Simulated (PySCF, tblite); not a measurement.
# C5H16BOP: geometry, infrared bands and NMR shifts

What infrared bands and NMR shifts should C5H16BOP (`[BH3-][P@+](C)(CC)COC`) show?

Programs: tblite 0.8.0 and PySCF 2.14.0, with density-fitted response routines of our own. Each step states its level of theory. These are calculated values for one molecule in the gas phase, unless marked as measured. Atoms count from 0, in the outputs and in this text.

## (1) Starting geometry

24 atoms, charge 0, multiplicity 1; geometry from: force field or distance geometry start.

Bonds of the start (Å): B0–P1 1.89, P1–C2 1.78, P1–C3 1.83, C3–C4 1.51, P1–C5 1.80, C5–O6 1.38, O6–C7 1.38, B0–H8 1.20, B0–H9 1.16, B0–H10 1.21, C2–H11 1.13, C2–H12 1.07, C2–H13 1.12, C3–H14 1.11, C3–H15 1.11, C4–H16 1.10, C4–H17 1.12, C4–H18 1.12, C5–H19 1.12, C5–H20 1.12, C7–H21 1.09, C7–H22 1.13, C7–H23 1.12.

## (2) Optimising the geometry with GFN2-xTB

What the job is given:

```
{"job": {"kind": "relax", "xc": "GFN2-xTB", "basis": "xTB"}, "charge": 0, "multiplicity": 1}
B      0.402800     1.193900     1.352800
P     -0.137100    -0.102600     0.087800
C     -0.214700     0.497300    -1.591000
C     -1.876200    -0.468100     0.537700
C     -2.667800     0.742900     0.110300
C      0.847500    -1.606300     0.121600
O      1.959100    -1.610200    -0.691200
C      2.909700    -0.642400    -0.437500
H      0.232500     0.727200     2.450100
H      1.498400     1.552800     1.282800
H     -0.310000     2.170100     1.287000
H     -0.930500    -0.183300    -2.143800
H      0.705000     0.491300    -2.142700
H     -0.729300     1.495700    -1.617300
H     -1.913200    -0.616600     1.638600
H     -2.150900    -1.390100    -0.015800
H     -3.567700     0.923500     0.721200
H     -2.922400     0.642500    -0.978200
H     -2.045200     1.674900     0.169700
H      1.159200    -1.918200     1.153900
H      0.173500    -2.432000    -0.221200
H      2.489400     0.355800    -0.548100
H      3.303200    -0.700900     0.618300
H      3.773000    -0.777300    -1.137600
```

Command:

```console
$ OMP_NUM_THREADS=1 python probes_run.py task.json out
```

One launch serves the whole session: the jobs run in the order shown.

Standard output:

```text
step      E/eV     max force
  0    -725.10811    3.059
  1    -725.48829    1.371
  2    -725.60123    1.059
  3    -725.67280    0.603
  4    -725.71239    0.399
  5    -725.72706    0.256
  6    -725.73609    0.215
  7    -725.74545    0.294
  8    -725.75866    0.420
  9    -725.77552    0.379
 10    -725.79245    0.254
 11    -725.80502    0.255
 12    -725.81345    0.242
 13    -725.82169    0.228
 14    -725.83233    0.246
 15    -725.84365    0.227
 16    -725.85321    0.263
 17    -725.86091    0.267
 18    -725.86718    0.167
 19    -725.87189    0.170
 20    -725.87538    0.120
 21    -725.87786    0.136
 22    -725.87994    0.095
 23    -725.88212    0.136
 24    -725.88429    0.117
 25    -725.88631    0.128
 26    -725.88835    0.120
 27    -725.89071    0.149
 28    -725.89352    0.174
 29    -725.89629    0.123
 30    -725.89854    0.108
 31    -725.90048    0.094
 32    -725.90265    0.159
 33    -725.90540    0.169
 34    -725.90841    0.125
 35    -725.91097    0.123
 36    -725.91308    0.112
 37    -725.91526    0.152
 38    -725.91744    0.130
 39    -725.91916    0.106
 40    -725.92039    0.078
 41    -725.92158    0.105
 42    -725.92300    0.151
 43    -725.92462    0.161
 44    -725.92667    0.109
 45    -725.92903    0.074
 46    -725.93000    0.086
 47    -725.93242    0.114
 48    -725.93362    0.091
 49    -725.93446    0.058
 50    -725.93496    0.057
 51    -725.93557    0.067
 52    -725.93615    0.065
 53    -725.93669    0.049
 54    -725.93723    0.048
 55    -725.93786    0.061
 56    -725.93858    0.061
 57    -725.93921    0.058
 58    -725.93965    0.059
 59    -725.94007    0.058
 60    -725.94062    0.064
 61    -725.94165    0.080
 62    -725.94254    0.082
 63    -725.94350    0.065
 64    -725.94422    0.059
 65    -725.94486    0.050
 66    -725.94534    0.042
 67    -725.94565    0.036
 68    -725.94587    0.033
 69    -725.94609    0.036
 70    -725.94635    0.042
 71    -725.94660    0.041
 72    -725.94682    0.033
 73    -725.94702    0.027
 74    -725.94728    0.034
 75    -725.94764    0.040
 76    -725.94808    0.044
 77    -725.94851    0.044
 78    -725.94889    0.039
 79    -725.94924    0.036
 80    -725.94959    0.043
 81    -725.94991    0.038
 82    -725.95017    0.034
 83    -725.95040    0.036
 84    -725.95061    0.035
 85    -725.95079    0.032
 86    -725.95095    0.030
 87    -725.95108    0.032
 88    -725.95121    0.022
 89    -725.95135    0.026
 90    -725.95151    0.029
 91    -725.95168    0.035
 92    -725.95191    0.031
 93    -725.95218    0.031
 94    -725.95245    0.034
 95    -725.95268    0.031
 96    -725.95285    0.026
 97    -725.95298    0.026
 98    -725.95308    0.026
 99    -725.95318    0.024
100    -725.95328    0.024
101    -725.95341    0.024
102    -725.95356    0.026
103    -725.95373    0.030
104    -725.95389    0.024
105    -725.95402    0.023
106    -725.95412    0.022
107    -725.95426    0.030
108    -725.95449    0.043
109    -725.95481    0.044
110    -725.95514    0.034
111    -725.95533    0.057
112    -725.95554    0.035
113    -725.95570    0.033
114    -725.95590    0.029
115    -725.95603    0.026
116    -725.95614    0.021
117    -725.95623    0.020
118    -725.95637    0.023
119    -725.95651    0.026
120    -725.95662    0.022
121    -725.95671    0.018
122    -725.95680    0.020
123    -725.95694    0.024
124    -725.95711    0.026
125    -725.95728    0.032
126    -725.95739    0.032
127    -725.95749    0.026
128    -725.95760    0.020
129    -725.95772    0.020
130    -725.95782    0.018
131    -725.95791    0.019
132    -725.95797    0.017
133    -725.95804    0.019
134    -725.95811    0.016
135    -725.95817    0.015
136    -725.95821    0.012
137    -725.95824    0.010
```

Hardware: 1 thread of Arm Neoverse V2, shared host.

Relaxation path: (not every step is listed)

```csv
step,energy from step 0 (eV),largest force (eV/Å)
0,0.0000,3.0594
1,-0.3802,1.3706
2,-0.4931,1.0591
3,-0.5647,0.6028
4,-0.6043,0.3995
5,-0.6190,0.2559
6,-0.6280,0.2153
7,-0.6373,0.2942
8,-0.6505,0.4200
20,-0.7673,0.1201
32,-0.7945,0.1595
44,-0.8186,0.1092
56,-0.8305,0.0612
68,-0.8378,0.0332
80,-0.8415,0.0425
92,-0.8438,0.0313
104,-0.8458,0.0244
116,-0.8480,0.0209
128,-0.8495,0.0199
132,-0.8499,0.0172
133,-0.8499,0.0188
134,-0.8500,0.0164
135,-0.8501,0.0154
136,-0.8501,0.0124
137,-0.8501,0.0099
```

Close pairs (by a distance rule), those that changed most:

| bond | before (Å) | after (Å) | change (Å) |
| --- | --- | --- | --- |
| P1–C5 | 1.798 | 1.877 | +0.079 |
| P1–C2 | 1.784 | 1.833 | +0.048 |
| C2–H11 | 1.132 | 1.089 | -0.043 |
| B0–P1 | 1.890 | 1.933 | +0.042 |
| B0–H9 | 1.155 | 1.192 | +0.037 |
| C4–H18 | 1.122 | 1.087 | -0.036 |
| C2–H13 | 1.124 | 1.088 | -0.035 |
| C4–H17 | 1.122 | 1.088 | -0.034 |

The end geometry stands in the next job.

## (3) Vibrational analysis with GFN2-xTB

What the job is given:

```
{"job": {"kind": "ir", "xc": "GFN2-xTB", "basis": "xTB"}, "charge": 0, "multiplicity": 1}
B      0.498955     1.577017     1.119653
P     -0.140639     0.138510    -0.001327
C     -0.254096     0.486443    -1.797302
C     -1.833247    -0.477124     0.426999
C     -2.854985     0.651271     0.452723
C      0.763150    -1.505532    -0.042537
O      1.952813    -1.451637    -0.778595
C      3.032712    -0.877706    -0.074371
H      0.594228     1.103195     2.210124
H      1.539226     1.934577     0.661247
H     -0.343445     2.416242     1.037283
H     -0.831075    -0.278125    -2.315354
H      0.759292     0.507615    -2.196001
H     -0.708683     1.464233    -1.943294
H     -1.763830    -0.935550     1.417554
H     -2.130987    -1.250233    -0.287696
H     -3.833823     0.274801     0.744867
H     -2.944967     1.114940    -0.527526
H     -2.549681     1.414003     1.164228
H      0.945741    -1.836680     0.990747
H      0.128972    -2.244122    -0.544699
H      2.798058     0.138227     0.255171
H      3.291380    -1.484946     0.801497
H      3.873195    -0.859658    -0.765834
```

Standard output:

```text
mode    cm-1     km/mol
  1      26.1      3.86
  2      46.9      0.43
  3     105.2      7.01
  4     121.1      2.42
  5     122.8      0.19
  6     132.1      2.35
  7     143.6      1.29
  8     179.4      0.36
  9     195.3      0.32
 10     208.2      3.00
 11     232.6      7.94
 12     266.2      1.12
 13     290.0      1.42
 14     338.5     12.14
 15     436.5      6.44
 16     515.7      6.93
 17     684.2     20.42
 18     705.1     12.36
 19     725.0     11.59
 20     731.6      7.56
 21     756.0     30.91
 22     797.3     29.23
 23     837.0     24.03
 24     865.3     40.81
 25     896.6    102.33
 26     962.7     14.49
 27     995.2     29.98
 28    1012.8      3.92
 29    1075.2      5.79
 30    1092.1    163.77
 31    1098.9     78.57
 32    1129.3      4.23
 33    1137.4     41.18
 34    1209.2     45.54
 35    1221.0      1.95
 36    1230.0     31.39
 37    1243.8     27.05
 38    1249.5      5.96
 39    1261.5     15.41
 40    1309.2      6.34
 41    1399.8      0.33
 42    1406.1      3.50
 43    1413.8      0.07
 44    1423.5      2.86
 45    1435.3      4.10
 46    1440.2      1.20
 47    1463.2      5.31
 48    1480.0      3.92
 49    1492.9      5.19
 50    1496.9      4.33
 51    2424.8    225.44
 52    2425.3    196.70
 53    2443.7    124.33
 54    2852.8     30.48
 55    2913.1     41.91
 56    2918.4     17.80
 57    2930.4     35.90
 58    2948.6     17.24
 59    2957.1     14.57
 60    2994.8      9.54
 61    3007.6      3.88
 62    3015.8      9.52
 63    3021.2     41.74
 64    3026.5     16.70
 65    3031.8     26.64
 66    3049.7      8.79
```

The strongest bands and the atoms that carry them (share of the mass-weighted mode):

```
cm⁻¹  km/mol                                 atoms
 897   102.3  H11 24 %, H13 16 %, C5 11 %, C2 11 %
1092   163.8   H8 29 %, H9 25 %, H10 23 %, B0 14 %
1099    78.6             O6 25 %, C7 19 %, C5 14 %
1209    45.5            H8 52 %, H9 21 %, H10 20 %
2425   225.4                     H9 47 %, H10 42 %
2425   196.7                     H8 78 %, H10 11 %
2444   124.3            H9 45 %, H10 40 %, H8 13 %
2913    41.9                              H22 85 %
```

## (4) NMR shieldings: PBE0/pcSseg-1

Settings changed since step 3:

```diff
@@ -1,2 +1,2 @@
-{"job": {"kind": "ir", "xc": "GFN2-xTB", "basis": "xTB"}, "charge": 0, "multiplicity": 1}
+{"job": {"kind": "nmr", "xc": "PBE0", "basis": "pcSseg-1"}, "charge": 0, "multiplicity": 1}
 B      0.498955     1.577017     1.119653
```

Method: GIAO PBE0/pcSseg-1 NMR shielding, non-relativistic, gas phase.

Standard output:

```text
coarse grid: 19152 points
cycle   1  E = -640.8557249537  dE =  6.208e-01  |g| = 6.758e-01  |ddm| = 4.064e+00
cycle   2  E = -640.8080089629  dE =  4.772e-02  |g| = 8.625e-01  |ddm| = 1.515e+00
cycle   3  E = -640.9640972349  dE = -1.561e-01  |g| = 1.310e-01  |ddm| = 9.128e-01
cycle   4  E = -640.9674193757  dE = -3.322e-03  |g| = 3.087e-02  |ddm| = 1.316e-01
cycle   5  E = -640.9676336609  dE = -2.143e-04  |g| = 8.182e-03  |ddm| = 3.488e-02
cycle   6  E = -640.9676480993  dE = -1.444e-05  |g| = 3.026e-03  |ddm| = 1.120e-02
cycle   7  E = -640.9676503658  dE = -2.267e-06  |g| = 3.497e-04  |ddm| = 3.162e-03
final grid: 176336 points
cycle   8  E = -641.0279916575  dE = -5.339e-05  |g| = 1.360e-02  |ddm| = 3.761e-02
cycle   9  E = -641.0279711352  dE =  2.052e-05  |g| = 1.752e-02  |ddm| = 2.164e-02
cycle  10  E = -641.0280314212  dE = -6.029e-05  |g| = 2.127e-03  |ddm| = 1.292e-02
cycle  11  E = -641.0280323780  dE = -9.568e-07  |g| = 1.737e-04  |ddm| = 2.101e-03
cycle  12  E = -641.0280323827  dE = -4.697e-09  |g| = 8.099e-05  |ddm| = 2.329e-04
cycle  13  E = -641.0280323845  dE = -1.821e-09  |g| = 2.167e-05  |ddm| = 1.132e-04
cycle  14  E = -641.0280323846  dE = -1.291e-10  |g| = 3.727e-06  |ddm| = 2.676e-05
converged SCF energy = -641.0280323846

GIAO shielding tensors (ppm)
atom      isotropic    diamagn.    paramagn.     s11        s22        s33       span
  0 B      148.492     191.014     -42.522    143.723    145.181    156.571     12.849
  1 P      327.620     970.642    -643.022    293.742    334.242    354.877     61.135
  2 C      176.802     256.784     -79.982    160.619    172.254    197.532     36.913
  3 C      161.973     257.425     -95.453    150.416    160.393    175.109     24.694
  4 C      178.186     246.858     -68.672    173.212    174.915    186.431     13.219
  5 C      109.468     254.147    -144.679     76.425     97.152    154.827     78.403
  6 O      326.778     395.675     -68.897    310.404    326.516    343.414     33.011
  7 C      124.540     246.923    -122.383     91.988     99.904    181.727     89.739
  8 H       31.020      31.057      -0.037     28.074     28.881     36.105      8.030
  9 H       30.869      30.879      -0.010     27.545     30.123     34.939      7.394
 10 H       30.738      31.148      -0.410     26.598     30.385     35.231      8.633
 11 H       30.981      33.177      -2.196     26.656     28.003     38.284     11.628
 12 H       29.915      32.654      -2.739     24.673     28.783     36.288     11.615
 13 H       30.307      32.454      -2.146     25.922     28.189     36.811     10.890
 14 H       30.329      33.999      -3.670     25.282     29.531     36.176     10.894
 15 H       30.574      34.503      -3.929     25.595     30.094     36.034     10.439
 16 H       30.463      27.496       2.967     25.236     27.305     38.849     13.613
 17 H       30.946      30.532       0.415     25.480     30.563     36.796     11.316
 18 H       30.106      30.073       0.033     24.262     30.191     35.864     11.602
 19 H       28.026      34.064      -6.038     23.557     29.082     31.439      7.883
 20 H       27.720      33.515      -5.795     22.283     29.444     31.434      9.151
 21 H       27.449      31.342      -3.893     21.493     29.341     31.513     10.020
 22 H       28.509      29.147      -0.637     24.799     26.095     34.634      9.835
 23 H       28.064      28.539      -0.475     24.184     25.204     34.803     10.620
```

Run time: 46 s. Hardware: 1 thread of Arm Neoverse V2, shared host; peak memory 1 GiB.

The references, computed at this level on geometries of the same kind, shield at (ppm): 1H TMS 31.72, 13C TMS 186.9, 17O H2O 336.1, 31P H3PO4 318.4, 11B BF3·OEt2 100.1. Their shielding less the atom's gives the shift. The references are single molecules in the gas phase, so shifts against H2O, NH3, PH3, H3PO4 or CFCl3 are not on the usual liquid scales and can be off by tens of ppm. Atoms listed in one row are averaged.

```
        atoms                               environment  σ (ppm)  δ (ppm)  δ scaled to CDCl3
           C5                 sp3 CH2 bonded to O and P    109.5     77.5               73.7
           C7                 methyl carbon bonded to O    124.5     62.4               59.0
           C3                       sp3 CH2 bonded to P    162.0     25.0               22.4
           C2                 methyl carbon bonded to P    176.8     10.1                8.0
           C4                             methyl carbon    178.2      8.7                6.6
          H20  hydrogen on an sp3 CH2 bonded to O and P    27.72     4.00               3.87
H21, H22, H23   hydrogen on a methyl carbon bonded to O    28.01     3.71               3.60
          H19  hydrogen on an sp3 CH2 bonded to O and P    28.03     3.69               3.58
          H14        hydrogen on an sp3 CH2 bonded to P    30.33     1.39               1.41
H11, H12, H13   hydrogen on a methyl carbon bonded to P    30.40     1.32               1.35
H16, H17, H18               hydrogen on a methyl carbon    30.51     1.21               1.25
          H15        hydrogen on an sp3 CH2 bonded to P    30.57     1.14               1.18
  H8, H9, H10           hydrogen on a boron bonded to P    30.88     0.84                  –
           B0                    boron bonded to P, 3 H    148.5    -48.4                  –
           P1               phosphorus bonded to 3 C, B    327.6     -9.2                  –
           O6                              ether oxygen    326.8      9.3                  –
```

The scaled column applies a straight-line fit of computed shieldings to shifts measured in CDCl3 (root-mean-square error 0.16 ppm for H, 1.9 ppm for C).

Charges from the same density, by scheme (e):

```
atoms  Mulliken    IAO  Hirshfeld  ESP fit
   B0     -0.18  -0.68      -0.17    -0.26
   P1      0.19   1.00       0.37     0.67
   C2     -0.42  -0.63      -0.15    -0.71
   C3     -0.44  -0.44      -0.10    -0.06
   C4     -0.26  -0.42      -0.11    -0.20
   C5     -0.06  -0.23      -0.03    -0.19
   O6     -0.51  -0.38      -0.14    -0.28
   C7     -0.05  -0.21      -0.04    -0.11
```

Mayer bond orders: B0–P1 0.82, P1–C2 0.98, P1–C3 0.95, C3–C4 1.05, P1–C5 0.91, C5–O6 0.94, O6–C7 0.91.

## (5) Results

| quantity | value |
| --- | --- |
| strongest single infrared mode (GFN2-xTB) | 2425 cm⁻¹, 225 km/mol |
| zero-point energy (GFN2-xTB) | 125.8 kcal/mol |
| 13C shifts against TMS (PBE0/pcSseg-1) | 77.5, 62.4, 25.0, 10.1, 8.7 ppm |
| 1H shifts against TMS (PBE0/pcSseg-1, means over atoms taken as alike) | 4.00, 3.71, 3.69, 1.39, 1.32, 1.21, 1.14, 0.84 ppm |
| 11B shifts against BF3·OEt2 (PBE0/pcSseg-1) | -48.4 ppm |
| 31P shifts against H3PO4 (PBE0/pcSseg-1) | -9.2 ppm |
| 17O shifts against H2O (PBE0/pcSseg-1) | 9.3 ppm |

The optimisation took 137 steps and gained 0.850 eV; among the close pairs (by a distance rule), P1–C5 changed most, from 1.798 to 1.877 Å. All 66 modes are real, so the xTB geometry is a minimum. Unscaled tight-binding wavenumbers are off by several per cent, some by more. Its intensities can rank the bands wrongly. The most deshielded carbon is C5 (sp3 CH2 bonded to O and P), at 77.5 ppm: deshielded by the electronegative neighbour. At PBE0/pcSseg-1: Shielding is most anisotropic at C7 (span 90 ppm, paramagnetic term -122 ppm).
